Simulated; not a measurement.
# A two-dimensional sheet of SbAs of the honeycomb type: a line through an energy map

One line of a two-coordinate grid on a two-dimensional sheet of SbAs of the honeycomb type (2 atoms in the cell): lattice constant a of the sheet (both vectors scaled alike) is varied, at buckling: height of As1 above Sb2 = 0.651 Å.

Method: DFT PBE+D3(BJ), scalar-relativistic, plane waves, PAW.

31 further runs of the same task are left out: 31 set aside as unsound or not needed.

## Step 1: The system as given

It takes space group P3m1 (No. 156, trigonal). The conventional cell has a = 3.585 Å, b = 3.585 Å, c = 28.000 Å, α = 90.00°, β = 90.00°, γ = 120.00°. Around As (site symmetry 3m) lie 3 Sb at 2.17 Å. Sb (site symmetry 3m) has 3 As at 2.17 Å as nearest neighbours.

As a file:

```
CELL_PARAMETERS angstrom
3.58500 0.00000 0.00000
-1.79250 3.10470 0.00000
0.00000 0.00000 28.00000
ATOMIC_POSITIONS crystal
As 0.33333 0.66667 0.51162
Sb 0.66667 0.33333 0.48838
```

This is the geometry of the first run shown, built on a cell relaxed beforehand with the same method.

## Step 2: What is varied

Atoms count from 1 in the order of the input.

The lattice constant and the buckling of a sheet are varied, nothing relaxed.

The axes are (1) lattice constant a of the sheet (both vectors scaled alike): 8 values from 3.585 to 4.015 Å; (2) buckling: height of As1 above Sb2: 8 values from 0.000 to 2.279 Å.

Nothing else is relaxed. Points are written as (first, second).

## Step 3: Point (3.585 Å, 0.651 Å)

Along c the cell is not periodic, so the sheet has no images above or below.

Contents of input.yaml:

```yaml
crystal:
  lattice:
    - [3.585, 0.0, 0.0]
    - [-1.7925, 3.1047010726, 0.0]
    - [0.0, 0.0, 28.0]
  atoms:
    - { symbol: As, position: [0.3333333333, 0.6666666667, 0.511625] }
    - { symbol: Sb, position: [0.6666666667, 0.3333333333, 0.488375] }
  periodic: [true, true, false]
basis:
  ecutwfc: 420
kpoints:
  mp_grid: { grid: [9, 9, 1] }
hamiltonian:
  xc: pbe
  dispersion: d3bj
scf:
  occupations: { method: gaussian, width: 0.02 }
output:
  forces: true
  stress: true
  eigenvalues: true
  write_density: true
  write_potential: true
  elf: true
  volumetric_format: npy
```

On the command line:

```sh
dft run input.yaml --threads 1 --pin off --max-ram 3072MiB --backend cpu --events-out ev --progress --plain --runs-dir out
```

Output:

```text
Warning: RAYON_NUM_THREADS=1 ignored (pool sized by the plan → 1); use --threads N
Engine: dft, x86_64-unknown-linux-gnu
Pseudopotentials: kind: paw
Pseudopotential: As, paw, valence charge 15, recommended cutoff 420 eV (normal), As.paw
Pseudopotential: Sb, paw, valence charge 15, recommended cutoff 420 eV (normal), Sb.paw
Functional definition: PBE
  parameter kappa = 0.804
  parameter beta = 0.06672455060314922
  exchange = pbe_x(kappa = kappa, mu = beta*pi^2/3)
  correlation = pbe_c(beta = beta)
Crystal: 2 atoms, lattice volume = 311.650 Å³
Basis set: ecut = 420 eV, 5979 PW (Γ), exchange–correlation on 48×48×384 points (8 copies of the dense FFT grid, shifted against one another)
Bands: 19, of which v1, the nominal top of the filled ones, is band 15 counted from 1 (14 counted from 0)
Symmetry: 6 space group operations
Space group: P3m1 (ITA 156), of the structure as read, at distance tolerance 6.8e-5 Å
k-points: 12 of 81 (time reversal used)
Non-local potential: As, projectors of the file, l = 0: 2, l = 1: 2, l = 2: 3, l = 3: 1
Non-local potential: Sb, projectors of the file, l = 0: 2, l = 1: 2, l = 2: 2, l = 3: 2
PAW form: soft (Blöchl's): semilocal exchange-correlation on the pseudo side does not see the compensation charge
PAW one-centre angular grid: As, 590 points (default); XC on 64 Gauss nodes
PAW one-centre angular grid: Sb, 590 points (default); XC on 64 Gauss nodes
Initial density: superposition of atomic densities (neutral atoms: chi_scale 0, normalization atom), corrected by the library's trained network
Initial wavefunctions: pseudopotential atomic-orbital guess
Functional: x = pbe(κ = 0.804, μ = 0.2195149727645171), c = pbe(β = 0.06672455060314922)
SCF iter   1: F=—  HF=-11334.911508 eV  |F-HF|=—  |Δ(HF+E_count)|=         —  Δρ=2.09e-3  dr2=2.43e-2  ethr=1.77e-3  ⟨swp⟩=14.4  Hψ=2040  notcnv=0
preconditioner: auto → none  [insulator: Δε(μ)=0.119 eV  Ē_g=9.513 eV  σ=0.020 eV  W_gap=1.00  n_scr=16 (ndim 8)  ℏωp=6.1 eV  f_vac=0.821  D(μ)=0.00/eV (n_scr^D=0)  ε∞_Penn≈1.4]
SCF iter   2: F=—  HF=-11334.911235 eV  |F-HF|=—  |Δ(HF+E_count)|=   2.73e-4  Δρ=9.80e-4  dr2=1.36e-2  ethr=8.08e-5  ⟨swp⟩=5.8  Hψ=777  notcnv=0  defer=1
SCF iter   3: F=—  HF=-11334.911260 eV  |F-HF|=—  |Δ(HF+E_count)|=   2.49e-5  Δρ=7.70e-4  dr2=1.00e-2  ethr=4.52e-5  ⟨swp⟩=5.8  Hψ=662  notcnv=0  defer=1
SCF iter   4: F=—  HF=-11334.909835 eV  |F-HF|=—  |Δ(HF+E_count)|=   1.43e-3  Δρ=2.86e-4  dr2=2.61e-4  ethr=3.33e-5  ⟨swp⟩=4.1  Hψ=401  notcnv=0  defer=1
SCF iter   5: F=—  HF=-11334.910038 eV  |F-HF|=—  |Δ(HF+E_count)|=   2.03e-4  Δρ=9.99e-5  dr2=1.75e-5  ethr=8.71e-7  ⟨swp⟩=4.1  Hψ=572  notcnv=0  defer=1
SCF iter   6: F=—  HF=-11334.910087 eV  |F-HF|=—  |Δ(HF+E_count)|=   4.93e-5  Δρ=2.51e-5  dr2=1.70e-6  ethr=5.83e-8  ⟨swp⟩=3.8  Hψ=595  notcnv=0  defer=1
SCF iter   7: F=-11334.910088 eV  HF=-11334.910088 eV  |F-HF|=8.54e-8  |Δ(HF+E_count)|=   1.31e-6  Δρ=7.05e-6  dr2=7.84e-8  ethr=3.33e-10  ⟨swp⟩=20.4  Hψ=2708  notcnv=0
SCF 1 converged in 7 iterations: F = -11334.910088 eV  dr2 = 7.84e-8
WARN: The output density's exchange-correlation potential varies sharply where the density is thin. Do not read a vacuum level from v_tot or v_xc, or from such a field of the output density. On a cell that repeats whose density bears no net charge and no dipole along the vacuum's axis use v_es (v_loc + v_h of the components); under efield.dipole_correction with no amplitude use v_es + v_field, which holds any external_charges[].barrier, or the levels of the report's work_function block, which leave it out; under a non-zero efield.amplitude the vacuum is tilted and has no level; on a cell that repeats and bears such a dipole with no correction it is tilted too, and efield.dipole_correction with no amplitude gives each side of its ramp a level where efield: is served; in a cell that repeats whose density bears a net charge (total_charge, or a fill off its count) it is curved and has none; of a slab under crystal.periodic whose density bears no net charge use v_es, which has a level on each side, short of where the two are joined; of another it falls or rises all the way out and has none; of a slab beside external_charges read slab_vacuum_level instead, which it has where they leave it neutral. The grid or the basis barely resolves most such structure, and the values can differ between equally converged runs; as a rule a tighter scf.convergence.dr2_threshold does not remove it. Where the density itself ripples (under the LDA too) a higher basis.ecutwfc lessens it. The files hold the spikes' plane waves up to the density's cutoff. Files: v_tot_of_output_density and the like, and their columns of v_z.tsv (output.write_potential); v_xc_of_output_density and the like, and their columns of v_comp_z.tsv (output.write_potential_components). Measured: with its Gaussian average of σ = 0.25 Å subtracted twice, the exchange-correlation potential is over 0.1 eV at 2 of the grid points where the equally averaged density (valence and model cores) is under 1e-3 e/Å³, and 0.167 eV at the most among them, at an averaged density of 1.4e-9 e/Å³. The input density's (outcome.potential() and, of a run that writes arrays, v_tot and v_xc) is over 0.1 eV, so measured, at 1 points of its own thin density, 0.102 eV at the most. See output.write_potential in the manual, Limitations
SCF converged after 7 iterations
Free energy (F): -11334.910088 eV
Harris-Foulkes:  -11334.910088 eV  (|F-HF|=8.54e-8)
Internal energy: -11334.910088 eV  (E = F + TS)
E sigma→0 (E₀):  -11334.910088 eV
Entropy (-TS):   -0.000000 eV (-0.000 meV/atom)
Fermi energy:    -3.871443 eV
--- Per-component energies (eV) ---
  E_band       = -868.095997
  E_kinetic    = 328.962231
  E_local      = -49152.778167  (includes V_loc(G=0)·N_el)
  E_nonlocal   = -303.759363
  E_hartree    = 24354.698579
  E_xc         = -224.364798
  E_vxc        = -184.331001  (∫ρ·V_xc dr)
  E_paw        = -6412.910577  (= ΣΔE_a)
  E_vpaw       = -265.593178  (= ΣTr[D̂ρ^β])
  E_aug_tail   = 0.000006  (compensation charges beyond the density's cutoff)
  E_ewald      = 20075.776906
  E_disp       = -0.534906  (pairwise vdW)
  E_smearing   = -0.000000  (= −TS)
  E_closure    = -0.000000  (closes the sum)
  Σ components = -11334.910088   (vs F -11334.910088, Δ=0.00e0)
--- Forces (eV/Å), atoms counted from 1 ---
  atom   1  As     0.00000000     0.00000000     9.19498435
  atom   2  Sb    -0.00000000    -0.00000000    -9.19495656
  max |Σ_I F_I| component: 2.78e-5 eV/Å
--- 2D stress c σ (N/m, compression-positive) ---
       37.478811       0.000000       0.000000
        0.000000      37.478811       0.000000
        0.000000       0.000000       0.000000
  P = ½ c Tr σ = 37.4788 N/m
--- Band table (eV; the first three rows and the last of 12) ---
  k-point 0: bands = ["-41.1696", "-41.1696", "-40.9597", "-40.9597", "-40.9072", "-34.6170", "-34.6170", "-34.2712", "-34.2486", "-34.2486", "-21.3252", "-10.7545", "-7.5139", "-7.5139", "-4.3608", "-3.1916", "-2.0947", "-2.0947", "-0.5786"]
  k-point 1: bands = ["-41.1702", "-41.1701", "-40.9594", "-40.9588", "-40.9076", "-34.6212", "-34.6078", "-34.2638", "-34.2506", "-34.2505", "-21.1385", "-10.6442", "-8.9765", "-7.9415", "-3.8055", "-3.0057", "-1.7635 (-1.7635°)", "-1.3773", "-0.3963"]
  k-point 2: bands = ["-41.1715", "-41.1714", "-40.9588", "-40.9566", "-40.9087", "-34.6314", "-34.5843", "-34.2646", "-34.2557", "-34.2367", "-20.5838", "-11.6810", "-9.8366", "-8.7628", "-4.0055", "-3.3846", "-0.3967 (-0.3967°)", "0.2174", "0.2375"]
  k-point 11: bands = ["-41.1875", "-41.1611", "-40.9576", "-40.9513", "-40.9116", "-34.6451", "-34.5297", "-34.2826", "-34.2735", "-34.1911", "-17.5763", "-16.2041", "-12.5136", "-7.0095", "-6.1728", "-1.6139", "1.0738", "1.8018", "2.1184"]
  ° read free of the cell's end (the report's vacuum.weakly_bound_levels)
```

Wall time 7.7 s (1 thread of Intel Xeon Platinum 8375C at 2.90GHz (Ice Lake), shared host); peak memory 0.51 GiB.

From the log: work function 3.81 eV (top face), 3.93 eV (bottom face).

Plane-averaged electrostatic potential energy of an electron across the slab, counted from the Fermi level:

(z (Å), V (eV)): (7.87, 3.93), (8.17, 3.93), (8.46, 3.93), (8.75, 3.93), (9.04, 3.93), (9.33, 3.93), (9.62, 3.93), (9.92, 3.93), (10.21, 3.93), (10.50, 3.92), (10.79, 3.90), (11.08, 3.87), (11.37, 3.79), (11.67, 3.63), (11.96, 3.27), (12.25, 2.49), (12.54, 0.78), (12.83, -2.81), (13.12, -7.18), (13.42, -11.24), (13.71, -14.46), (14.00, -13.95), (14.29, -10.97), (14.58, -7.74), (14.87, -4.95), (15.17, -1.29), (15.46, 1.65), (15.75, 2.87), (16.04, 3.40), (16.33, 3.63), (16.62, 3.73), (16.92, 3.77), (17.21, 3.79), (17.50, 3.80), (17.79, 3.81), (18.08, 3.81), (18.37, 3.81), (18.67, 3.81), (18.96, 3.81), (19.25, 3.81), (19.54, 3.81), (19.83, 3.81), (20.12, 3.81)

Density in a lattice plane of the grid's cell (edges 3.59 and 28.00 Å, at 0.333 of the third edge), which holds Sb.

Ten even steps from '0' (0.00 e/Å³) to '9' (12.49 e/Å³):
```
000000
000000
000000
000000
000000
000000
000000
000000
000000
000191
000000
000000
000000
000000
000000
000000
000000
000000
000000
000000
```
Columns run along the first of these edges and rows up along the second, over one cell in 6 and 20 even steps from the bottom left corner. Atoms in the plane (fractional): Sb at (0.67, 0.49).

ELF in the same plane.

Ten even steps from ' ' (0.00) to '@' (0.71):
```
            
            
            
            
            
            
            
            
++##++------
##**##::  ::
**..**@@%%@@
      **@@**
            
            
            
            
            
            
            
            
```
Columns run along the first of these edges and rows up along the second, over one cell in 6 and 20 even steps from the bottom left corner. Atoms in the plane (fractional): Sb at (0.67, 0.49).

Both are smooth fields of the valence electrons: close to the nuclei they are not physical.

Maxima of ELF outside the ion cores: 0.92 beside Sb, off the lines to its neighbours, 1.7 Å from Sb; 0.87 beside As, off the lines to its neighbours, 1.3 Å from As; 0.62 in the shell around As, 0.9 Å from As.

## Step 4: Grid point (3.646 Å, 0.651 Å)

Changes to input.yaml since step 3:

```diff
@@ -2,4 +2,4 @@
   lattice:
-    - [3.585, 0.0, 0.0]
-    - [-1.7925, 3.1047010726, 0.0]
+    - [3.646, 0.0, 0.0]
+    - [-1.823, 3.1575286222, 0.0]
     - [0.0, 0.0, 28.0]
@@ -22,5 +22 @@
   eigenvalues: true
-  write_density: true
-  write_potential: true
-  elf: true
-  volumetric_format: npy
```

On the command line:

```sh
dft run input.yaml --threads 1 --pin off --max-ram 3072MiB --backend cpu --events-out ev --progress --plain --runs-dir out
```

Output (excerpt; [...] marks lines left out):

```text
[...]
SCF converged after 10 iterations
Free energy (F): -11335.731864 eV
[...]
E sigma→0 (E₀):  -11335.731605 eV
Entropy (-TS):   -0.000519 eV (-0.259 meV/atom)
Fermi energy:    -3.940286 eV
[...]
--- Forces (eV/Å), atoms counted from 1 ---
  atom   1  As     0.00000000     0.00000000     8.10608222
  atom   2  Sb    -0.00000000    -0.00000000    -8.10611199
[...]
--- 2D stress c σ (N/m, compression-positive) ---
[...]
        0.000000      31.640988       0.000000
        0.000000       0.000000       0.000000
  P = ½ c Tr σ = 31.6410 N/m
--- Band table (eV; the first three rows and the last of 12) ---
  k-point 0: bands = ["-41.0597", "-41.0597", "-40.8646", "-40.8646", "-40.8166", "-34.5017", "-34.5017", "-34.1793", "-34.1668", "-34.1668", "-20.9373", "-10.5526", "-7.5656", "-7.5656", "-4.6652", "-3.2275", "-2.1888", "-2.1888", "-0.5387"]
[...]
  ° read free of the cell's end (the report's vacuum.weakly_bound_levels)
```

Run time: 6.7 s. Hardware: 1 thread of Intel Xeon Platinum 8375C at 2.90GHz (Ice Lake), shared host; peak memory 0.5 GiB.

This gives work function 3.90 eV (top face), 3.98 eV (bottom face).

(Part 1 of 3 ends here.)
